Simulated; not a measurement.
# ScCrN3: one candidate structure, part 2 of 2

Aim: relax ScCrN3 from this start, cubic perovskite type (Pm-3m, No. 221), and see where it ends.

DFT r2SCAN, scalar-relativistic, plane waves, PAW.

**3. Relaxing cell and atoms**

input.yaml

```yaml
crystal:
  lattice:
    - [3.6708894781, 0.0, 0.0]
    - [0.0, 3.6708894781, 0.0]
    - [0.0, 0.0, 3.6708894781]
  atoms:
    - { symbol: Sc, position: [0.0, 0.0, 0.0] }
    - { symbol: Cr, position: [0.5, 0.5, 0.5], spin: 0.26 }
    - { symbol: "N", position: [0.0, 0.5, 0.5] }
    - { symbol: "N", position: [0.5, 0.0, 0.5] }
    - { symbol: "N", position: [0.5, 0.5, 0.0] }
basis:
  ecutwfc: 500
kpoints:
  mp_grid: { grid: [10, 10, 10] }
hamiltonian:
  xc: r2scan
scf:
  occupations: { method: gaussian, width: 0.1 }
output:
  forces: true
  stress: true
  eigenvalues: true
  populations: true
magnetization:
  spin_polarized: true
relax:
  adjacent_minimum: "off"
  f_tol: 0.01
  max_steps: 80
  cell: { stress_tol: 0.05 }
```

Run with:

```
$ dft run input.yaml --threads 1 --pin off --max-ram 2560MiB --backend cpu --events-out ev --progress --plain --runs-dir out
```

Standard output:

```text
Warning: RAYON_NUM_THREADS=1 ignored (pool sized by the plan → 1); use --threads N
Engine: dft, aarch64-unknown-linux-gnu
Pseudopotentials: kind: paw
Pseudopotential: Sc, paw, valence charge 11, recommended cutoff 500 eV (meta_gga), Sc.paw
Pseudopotential: Cr, paw, valence charge 14, recommended cutoff 500 eV (meta_gga), Cr.paw
Pseudopotential: N, paw, valence charge 5, recommended cutoff 500 eV (meta_gga), N.paw
Functional definition: r2SCAN
  parameter k0 = 0.174
  parameter k1 = 0.065
  parameter a1 = 4.9479
  exchange = r2scan_x(k0 = k0, k1 = k1, a1 = a1)
  correlation = r2scan_c
Crystal: 5 atoms, lattice volume = 49.467 Å³
Basis set: ecut = 500 eV, 1237 PW (Γ), exchange–correlation on 108×108×108 points (64 copies of the dense FFT grid, shifted against one another)
Bands: 26, of which v1, the nominal top of the filled ones, is band 20 counted from 1 (19 counted from 0)
Symmetry: 48 space group operations
Space group: Pm-3m (ITA 221), of the structure as read, at distance tolerance 3.7e-5 Å
Magnetic group: BNS 221.92 (UNI 1594), of the structure as read, at distance tolerance 3.7e-5 Å
k-points: 56 of 1000
Non-local potential: Sc, projectors of the file, l = 0: 3, l = 1: 2, l = 2: 3, l = 3: 1
Non-local potential: Cr, projectors of the file, l = 0: 3, l = 1: 2, l = 2: 3, l = 3: 1
Non-local potential: N, projectors of the file, l = 0: 2, l = 1: 2, l = 2: 1
PAW form: soft (Blöchl's): semilocal exchange-correlation on the pseudo side does not see the compensation charge
PAW frozen core: Sc, regenerated for the run's functional (the file was generated under x = pbe(κ = 0.804, μ = 0.2195149727645171), c = pbe(β = 0.06672455060314922))
PAW frozen core: Cr, regenerated for the run's functional (the file was generated under x = pbe(κ = 0.804, μ = 0.2195149727645171), c = pbe(β = 0.06672455060314922))
PAW frozen core: N, regenerated for the run's functional (the file was generated under x = pbe(κ = 0.804, μ = 0.2195149727645171), c = pbe(β = 0.06672455060314922))
PAW one-centre angular grid: Sc, 590 points (default); XC on 160 Gauss nodes
PAW one-centre angular grid: Cr, 590 points (default); XC on 160 Gauss nodes
PAW one-centre angular grid: N, 302 points (default); XC on 160 Gauss nodes
Initial density: superposition of atomic densities (chi_scale 0.1, normalization cell, long waves kept (reshape's long-wave potential 0.00 eV rms))
Starting moments: Σ|m| = 0.26 μB on 1 of 5 sites
Initial wavefunctions: pseudopotential atomic-orbital guess
Functional: x = r2scan, c = r2scan; τ floored in thin density (d = 2e-4 eV/Å³)
SCF iter   1: F=—  HF=-6683.240031 eV  |F-HF|=—  |Δ(HF+E_count)|=         —  Δρ=1.10e-1 (↑1.10e-1 ↓1.05e-1)  dr2=2.34e1  dr2_τ=3.95e-1  dr2_m=8.86e-3  M=0.091 μB ∫|m|=0.188 μB  β_m=0.46  ethr=3.10e-3  ⟨swp⟩=4.4  Hψ=10088  notcnv=0
Mixer restart at iter 1: flushing history
preconditioner: auto → Kerker (q_TF=auto, 2.633 Å⁻¹)  [metal: Δε(μ)=0.028 eV  Ē_g=9.735 eV  σ=0.100 eV  W_gap=0.15  n_scr=18 (ndim 8)  ℏωp=25.9 eV  f_vac=0.000  D(μ)=1.56/eV (n_scr^D=6)]
spin=Collinear: Kerker preconditioning applied to the charge; magnetization (m = ρ↑ − ρ↓) channel mixes plain (no charge-response kernel on spin).
SCF iter   2: F=—  HF=-6680.070814 eV  |F-HF|=—  |Δ(HF+E_count)|=    3.17e0  Δρ=3.84e-2 (↑3.84e-2 ↓3.78e-2)  dr2=2.92e0  dr2_τ=4.60e-2  dr2_m=7.32e-4  M=0.121 μB ∫|m|=0.195 μB  β_m=1.00  ethr=3.10e-3  ⟨swp⟩=3.0  Hψ=6944  notcnv=0  defer=149  κ⁻¹=1.0e0(r=1)
SCF iter   3: F=—  HF=-6679.033728 eV  |F-HF|=—  |Δ(HF+E_count)|=    1.04e0  Δρ=1.83e-2 (↑1.75e-2 ↓1.83e-2)  dr2=2.12e-1  dr2_τ=1.08e-2  dr2_m=2.65e-3  M=0.033 μB ∫|m|=0.196 μB  β_m=0.33  ethr=3.10e-3  ⟨swp⟩=2.7  Hψ=5378  notcnv=0  defer=151  κ⁻¹=2.1e-2(r=2)
SCF iter   4: F=—  HF=-6679.283575 eV  |F-HF|=—  |Δ(HF+E_count)|=         —  Δρ=1.33e-2 (↑1.21e-2 ↓1.33e-2)  dr2=1.19e-1  dr2_τ=4.28e-3  dr2_m=8.49e-3  M=-0.008 μB ∫|m|=0.123 μB  β_m=0.30  ethr=5.31e-4  ⟨swp⟩=2.3  Hψ=4937  notcnv=0  defer=137
Mixer restart at iter 4: flushing history
SCF iter   5: F=—  HF=-6679.373320 eV  |F-HF|=—  |Δ(HF+E_count)|=   8.97e-2  Δρ=1.06e-2 (↑9.09e-3 ↓1.06e-2)  dr2=8.48e-2  dr2_τ=2.49e-3  dr2_m=5.36e-3  M=-0.016 μB ∫|m|=0.115 μB  β_m=0.30  ethr=2.98e-4  ⟨swp⟩=2.1  Hψ=3538  notcnv=0  defer=136  κ⁻¹=1.0e0(r=1)
SCF iter   6: F=—  HF=-6679.505012 eV  |F-HF|=—  |Δ(HF+E_count)|=   1.32e-1  Δρ=4.58e-3 (↑3.28e-3 ↓4.58e-3)  dr2=4.09e-2  dr2_τ=2.51e-4  dr2_m=6.66e-4  M=-0.024 μB ∫|m|=0.093 μB  β_m=0.30  ethr=2.12e-4  ⟨swp⟩=2.5  Hψ=5321  notcnv=0  defer=142  κ⁻¹=9.9e-3(r=2)
SCF iter   7: F=—  HF=-6679.506168 eV  |F-HF|=—  |Δ(HF+E_count)|=   1.16e-3  Δρ=2.37e-3 (↑2.37e-3 ↓1.77e-3)  dr2=7.22e-3  dr2_τ=1.38e-4  dr2_m=7.00e-5  M=-0.024 μB ∫|m|=0.073 μB  β_m=0.46  ethr=1.02e-4  ⟨swp⟩=2.3  Hψ=4955  notcnv=0  defer=139  κ⁻¹=1.2e-3(r=3)
SCF iter   8: F=—  HF=-6679.505571 eV  |F-HF|=—  |Δ(HF+E_count)|=   5.97e-4  Δρ=1.93e-3 (↑1.93e-3 ↓1.46e-3)  dr2=4.37e-3  dr2_τ=8.07e-5  dr2_m=4.94e-5  M=-0.023 μB ∫|m|=0.069 μB  β_m=0.57  ethr=1.80e-5  ⟨swp⟩=1.1  Hψ=3346  notcnv=0  defer=135  κ⁻¹=9.5e-4(r=4)
SCF iter   9: F=—  HF=-6679.509433 eV  |F-HF|=—  |Δ(HF+E_count)|=   3.86e-3  Δρ=8.05e-4 (↑8.05e-4 ↓5.19e-4)  dr2=5.44e-4  dr2_τ=1.14e-5  dr2_m=2.08e-5  M=-0.019 μB ∫|m|=0.052 μB  β_m=0.95  ethr=1.09e-5  ⟨swp⟩=2.1  Hψ=4564  notcnv=0  defer=135  κ⁻¹=3.8e-4(r=5)
SCF iter  10: F=—  HF=-6679.510579 eV  |F-HF|=—  |Δ(HF+E_count)|=   1.15e-3  Δρ=3.06e-4 (↑2.75e-4 ↓3.06e-4)  dr2=8.51e-5  dr2_τ=1.77e-6  dr2_m=4.10e-6  M=-0.016 μB ∫|m|=0.044 μB  β_m=1.00  ethr=1.36e-6  ⟨swp⟩=2.3  Hψ=4688  notcnv=0  defer=136  κ⁻¹=2.8e-4(r=6)
SCF iter  11: F=—  HF=-6679.510698 eV  |F-HF|=—  |Δ(HF+E_count)|=   1.19e-4  Δρ=2.19e-4 (↑1.72e-4 ↓2.19e-4)  dr2=2.14e-5  dr2_τ=7.24e-7  dr2_m=3.25e-6  M=-0.013 μB ∫|m|=0.036 μB  β_m=1.00  ethr=2.13e-7  ⟨swp⟩=2.9  Hψ=5564  notcnv=0  defer=136  κ⁻¹=9.3e-5(r=7)
SCF iter  12: F=—  HF=-6679.510713 eV  |F-HF|=—  |Δ(HF+E_count)|=   1.52e-5  Δρ=1.65e-4 (↑1.23e-4 ↓1.65e-4)  dr2=1.56e-5  dr2_τ=3.89e-7  dr2_m=1.89e-6  M=-0.011 μB ∫|m|=0.030 μB  β_m=1.00  ethr=5.35e-8  ⟨swp⟩=2.0  Hψ=5059  notcnv=0  defer=136  κ⁻¹=2.5e-5(r=8)
SCF iter  13: F=—  HF=-6679.510720 eV  |F-HF|=—  |Δ(HF+E_count)|=   6.94e-6  Δρ=7.99e-5 (↑7.99e-5 ↓3.64e-5)  dr2=2.29e-6  dr2_τ=1.01e-7  dr2_m=9.92e-7  M=-0.008 μB ∫|m|=0.023 μB  β_m=1.00  ethr=3.90e-8  ⟨swp⟩=2.1  Hψ=4256  notcnv=0  defer=136  κ⁻¹=7.2e-6(r=8)
SCF iter  14: F=—  HF=-6679.510728 eV  |F-HF|=—  |Δ(HF+E_count)|=   8.05e-6  Δρ=4.45e-5 (↑4.45e-5 ↓3.22e-5)  dr2=2.18e-7  dr2_τ=5.15e-8  dr2_m=5.90e-7  M=-0.006 μB ∫|m|=0.017 μB  β_m=1.00  ethr=5.72e-9  ⟨swp⟩=2.4  Hψ=4470  notcnv=0  defer=136  κ⁻¹=3.9e-6(r=8)
SCF iter  15: F=—  HF=-6679.510731 eV  |F-HF|=—  |Δ(HF+E_count)|=   2.77e-6  Δρ=3.22e-5 (↑3.18e-5 ↓3.22e-5)  dr2=4.75e-8  dr2_τ=3.57e-8  dr2_m=4.19e-7  M=-0.005 μB ∫|m|=0.014 μB  β_m=1.00  ethr=5.44e-10  ⟨swp⟩=2.7  Hψ=5479  notcnv=0  defer=136  κ⁻¹=6.2e-6(r=8)
SCF iter  16: F=—  HF=-6679.510734 eV  |F-HF|=—  |Δ(HF+E_count)|=   3.69e-6  Δρ=1.89e-5 (↑1.89e-5 ↓1.67e-5)  dr2=3.68e-8  dr2_τ=1.09e-8  dr2_m=1.25e-7  M=-0.003 μB ∫|m|=0.008 μB  β_m=1.00  ethr=1.19e-10  ⟨swp⟩=3.4  Hψ=6608  notcnv=0  defer=136  κ⁻¹=2.3e-6(r=8)
SCF iter  17: F=—  HF=-6679.510736 eV  |F-HF|=—  |Δ(HF+E_count)|=   1.42e-6  Δρ=1.27e-5 (↑1.27e-5 ↓5.60e-6)  dr2=1.06e-7  dr2_τ=2.21e-9  dr2_m=1.56e-8  M=-0.001 μB ∫|m|=0.003 μB  β_m=1.00  ethr=9.20e-11  ⟨swp⟩=3.3  Hψ=6578  notcnv=0  defer=136  κ⁻¹=7.8e-6(r=8)
SCF iter  18: F=—  HF=-6679.510736 eV  |F-HF|=—  |Δ(HF+E_count)|=   2.24e-7  Δρ=5.04e-6 (↑5.04e-6 ↓3.12e-6)  dr2=1.45e-8  dr2_τ=4.00e-10  dr2_m=1.89e-9  M=-0.000 μB ∫|m|=0.001 μB  β_m=1.00  ethr=9.20e-11  ⟨swp⟩=3.0  Hψ=5960  notcnv=0  defer=136  κ⁻¹=2.4e-5(r=8)
SCF iter  19: F=—  HF=-6679.510736 eV  |F-HF|=—  |Δ(HF+E_count)|=   3.02e-8  Δρ=2.07e-6 (↑1.89e-6 ↓2.07e-6)  dr2=2.87e-9  dr2_τ=8.06e-11  dr2_m=2.17e-10  M=-0.000 μB ∫|m|=0.000 μB  β_m=1.00  ethr=3.62e-11  ⟨swp⟩=2.5  Hψ=5338  notcnv=0  defer=136  κ⁻¹=1.6e-5(r=8)
SCF iter  20: F=-6679.510736 eV  HF=-6679.510736 eV  |F-HF|=5.20e-10  |Δ(HF+E_count)|=   4.52e-9  Δρ=5.05e-7 (↑5.05e-7 ↓4.57e-7)  dr2=1.71e-10  dr2_τ=5.71e-12  dr2_m=3.44e-11  M=-0.000 μB ∫|m|=0.000 μB  ethr=7.18e-12  ⟨swp⟩=5.9  Hψ=10697  notcnv=0
WARN: the starting moments were not kept: the SCF closed with an absolute magnetisation of 1.9e-4 μB, where they sum to 0.26 μB in size (1 site). That is at most 0.1 of that sum. Measured as dr2_m measures the in/out step, that magnetisation stands 9.2e-9 eV from none, at or under the dr2_threshold of 1.0e-7 eV: it is no larger than a step whose dr2_m would equal this threshold. The system may hold no moment; this SCF shows only that its start led to no more than that. To try another start: raise the starting moments (crystal.atoms[].spin, magnetization.per_species, magnetization.initial_magnetization, or on a non-collinear deck that types none of these the spinor_matrix: blocks that start its atoms; where the total moment is fixed, keep their sum and leave initial_magnetization as it is; typed ones take the place of any that the run laid by itself, positive ones on a crystal's lanthanoids without a Hubbard term where scf.initial_density.shell_occupations: [] is typed) or, if the notice of its spin-set hold's release reads "site moments contracting" or "site moments show no strong build", lengthen the hold (scf.mixing.spin_hold: { on: { confirm: 4 } }). Each may lead to a state that holds a moment. A second SCF, from the converged charge density, with the starting moments and any scf.initial_density.shell_occupations laid on it anew, would have followed, and was not run: the deck does not ask for one (magnetization.retry_lost_moments is false, the default). To let it run, set magnetization.retry_lost_moments: true and run the deck again, where that key's refused combinations let it; where memory then withholds it, that run's warning says so.
SCF 1 converged in 20 iterations: F = -6679.510736 eV  dr2 = 1.71e-10
relax step   1: F+E_penalty+E_count = -6679.51073602 eV  Δ(F+E_penalty+E_count) = +0.000e0 eV  max|allowed force component| = 3.802e-29 eV/Å  Δτ_max = 0.0000 Å  P = +1.152 GPa  Ω = 49.467 Å³  (20 SCF iters, dr2 threshold 1.00e-7 eV, accepted)
[... 19 lines left out ...]
relax step   2: F+E_penalty+E_count = -6679.51136404 eV  Δ(F+E_penalty+E_count) = -6.280e-4 eV  max|allowed force component| = 5.196e-29 eV/Å  Δτ_max = 0.0000 Å  P = +0.311 GPa  Ω = 49.630 Å³  energy of the carried Pulay correction = -1.161e-4 eV  (11 SCF iters, dr2 threshold 5.00e-7 eV, accepted)
[... 15 lines left out ...]
relax step   3: F+E_penalty+E_count = -6679.51138009 eV  Δ(F+E_penalty+E_count) = -1.605e-5 eV  max|allowed force component| = 1.449e-29 eV/Å  Δτ_max = 0.0000 Å  P = +0.001 GPa  Ω = 49.691 Å³  energy of the carried Pulay correction = -1.591e-4 eV  (10 SCF iters, dr2 threshold 2.42e-7 eV, accepted)
[... 16 lines left out ...]
relax step   4: F+E_penalty+E_count = -6679.51153636 eV  Δ(F+E_penalty+E_count) = -1.563e-4 eV  max|allowed force component| = 8.599e-30 eV/Å  Δτ_max = 0.0000 Å  P = +0.002 GPa  Ω = 49.691 Å³  stress off target by 2.12e-3 GPa  SCF on the basis re-selected at this cell (its energy is not comparable with the rows above)  (11 SCF iters)
basis re-selected at this cell: Δ(F+E_penalty+E_count) = -1.563e-4 eV, ΔP = +0.001 GPa vs the last step (what re-selecting the basis moved, of the pressure what is left beyond the Pulay correction that the steps carried, after the strain that the cell walked since its last selection, with what the two solves' SCF thresholds leave and, on support functions, any second-order correction that the steps lacked; it is no measure of the basis error at this ecutwfc). This SCF's stress stands 2.12e-3 GPa from its target on what of the cell is left free (relax.cell.stress_tol is 5.00e-2 GPa) and its largest allowed force component is 8.60e-30 eV/Å (relax.f_tol is 1.00e-2 eV/Å): within both
SCF converged after 11 iterations
Stability not checked: this state was not tested for a lower state beside it, because the mixer in use, unlike msr1, does not test its closes by its own steps (another_mixer; see scf.mixing.algorithm and scf.lower_state_search)
Magnetization: 0.0000 μB (20.0000 up, 20.0000 down)
Absolute magnetization: 0.0000 μB (∫|ρ↑−ρ↓|, with the PAW one-centre terms)
Spin contamination: 0.0000 ħ² per cell (⟨S²⟩ above its minimum at these occupations)
Per-site moments (μB) at R_I (Å): [(-2.116876467378358e-7, 1.0723435968006196), (-2.3830524292437534e-6, 0.7582614290596911), (1.8398793937375476e-6, 0.7582614290596911), (1.8398793939390517e-6, 0.7582614290596911), (1.839879393948569e-6, 0.7582614290596911)]
Free energy (F): -6679.511536 eV
Harris-Foulkes:  -6679.511536 eV  (|F-HF|=0.00e0)
Internal energy: -6679.503985 eV  (E = F + TS)
E sigma→0 (E₀):  -6679.507760 eV
Entropy (-TS):   -0.007552 eV (-1.510 meV/atom)
Fermi energy:    13.304639 eV
--- Per-component energies (eV) ---
  E_band       = -342.928093
  E_kinetic    = 993.477082
  E_local      = -2769.439017  (includes V_loc(G=0)·N_el)
  E_nonlocal   = 289.400217
  E_hartree    = 1060.654881
  E_xc         = -418.697991
  E_vxc        = -598.618416  (∫ρ·V_xc dr)
  E_paw        = -2545.948534  (= ΣΔE_a)
  E_vpaw       = -416.031435  (= ΣTr[D̂ρ^β])
  E_aug_tail   = 0.000275  (compensation charges beyond the density's cutoff)
  E_vtau       = 36.973517  (kinetic-family band-sum trace: ∫τ·v_τ [+ j·A + Jᵃ·Aᵃ] dr)
  E_ewald      = -3288.351385
  E_core_change = -0.599513  (= ΣΔE_core)
  E_smearing   = -0.007552  (= −TS)
  E_closure    = 0.000000  (closes the sum)
  Σ components = -6679.511536   (vs F -6679.511536, Δ=0.00e0)
--- Forces (eV/Å), atoms counted from 1 ---
  atom   1  Sc    -0.00000000    -0.00000000    -0.00000000
  atom   2  Cr    -0.00000000     0.00000000     0.00000000
  atom   3  N      0.00000000    -0.00000000    -0.00000000
  atom   4  N     -0.00000000    -0.00000000     0.00000000
  atom   5  N      0.00000000     0.00000000     0.00000000
  max |Σ_I F_I| component: 9.60e-30 eV/Å
--- Stress (GPa, compression-positive) ---
        0.002118       0.000000      -0.000000
        0.000000       0.002118      -0.000000
       -0.000000      -0.000000       0.002118
  P = ⅓ Tr σ = 0.0021 GPa (0.021 kbar)
--- Band table (eV; the first three rows and the last of 112) ---
  k-point 0 ↑: bands = ["-62.6860", "-39.3155", "-32.8225", "-32.8225", "-32.8225", "-16.8573", "-16.8573", "-16.8573", "-4.2460", "-1.4117", "-1.4117", "8.4533", "8.4533", "8.4533", "11.7780", "11.7780", "11.7780", "12.0046", "12.0046", "12.0046", "13.4578", "13.4578", "13.4578", "13.9930", "13.9930", "15.6198"]
[... 3 lines left out ...]
--- Relaxed structure (3 steps of the walk, 3 accepted, 1 SCFs on fresh bases) ---
  F+E_penalty+E_count = -6679.51153636 eV   max|allowed force component| = 8.599e-30 eV/Å   (the final SCF, on the basis selected at the relaxed cell)
  cell:  # Å, volume = 49.6907 Å³
    - [3.6764190499863805, 4.81482486096809e-34, 2.407412430484045e-35]
    - [4.81482486096809e-34, 3.6764190499863805, 8.024708101613482e-36]
    - [2.407412430484045e-35, 8.024708101613482e-36, 3.6764190499863805]
  atoms:
    - { symbol: Sc, position: [5.465097860611661e-38, 1.468745051303625e-37, -3.2790587196753464e-37] }
    - { symbol: Cr, position: [0.5, 0.5, 0.5] }
    - { symbol: N, position: [5.465097866974018e-38, 0.5, 0.5] }
    - { symbol: N, position: [0.5, 9.563921265506507e-38, 0.5] }
    - { symbol: N, position: [0.5, 0.5, 1.8444705298819943e-37] }
--- Löwdin populations: 5 sites ---
  site symbol       q [e]    m [muB]
     0     Sc      9.7451    -0.0000
     1     Cr     13.1099    -0.0000
     2      N      5.6683     0.0000
     3      N      5.6683     0.0000
     4      N      5.6683     0.0000
  spilling = 0.003499 (of n_electrons = 40.000000)
```

It took 2.1 min on 1 thread of Arm Neoverse V2, shared host; peak memory 0.55 GiB.

The steps of the relaxation:

```
step  energy from step 1 (eV/cell)  largest force component (eV/Å)  pressure (GPa)  volume (Å³)
   1                        0.0000                          0.0000            1.15        49.47
   2                       -0.0006                          0.0000            0.31        49.63
   3                       -0.0006                          0.0000            0.00        49.69
   4                       -0.0008                          0.0000            0.00        49.69
```

Step 1 is the start. Step 4 repeats the geometry before it on a plane-wave basis chosen anew for that cell, so its energy need not be comparable with the rows above.

|  | before | after | change |
| --- | --- | --- | --- |
| a (Å) | 3.671 | 3.676 | +0.2 % |
| b (Å) | 3.671 | 3.676 | +0.2 % |
| c (Å) | 3.671 | 3.676 | +0.2 % |
| volume (Å³/atom) | 9.89 | 9.94 | +0.5 % |
| shortest distance (Å) | 1.835 | 1.838 | +0.2 % |
| space group (0.01 Å) | Pm-3m | Pm-3m | same |

The run keeps the 48 symmetry operations of the start, so it could not have lowered the symmetry.

Site by site:

```csv
atom,Löwdin electrons
Sc1,9.75
Cr2,13.11
N3,5.67
N4,5.67
N5,5.67
```

**4. Results**

What follows sums up all 2 parts. Changes of volume or cell count from the first structure of part 1.

| quantity | value |
| --- | --- |
| cell | a = 3.676 Å, b = 3.676 Å, c = 3.676 Å, α = 90.00°, β = 90.00°, γ = 90.00° |
| space group | Pm-3m (No. 221) |
| volume | 9.94 Å³/atom |
| gap on the mesh | none (metal) |

In words: The space group stayed Pm-3m, and from the first guess the volume went from 9.89 to 9.94 Å³/atom. Other magnetic orders or occupations could lie lower; they were not searched in full. 
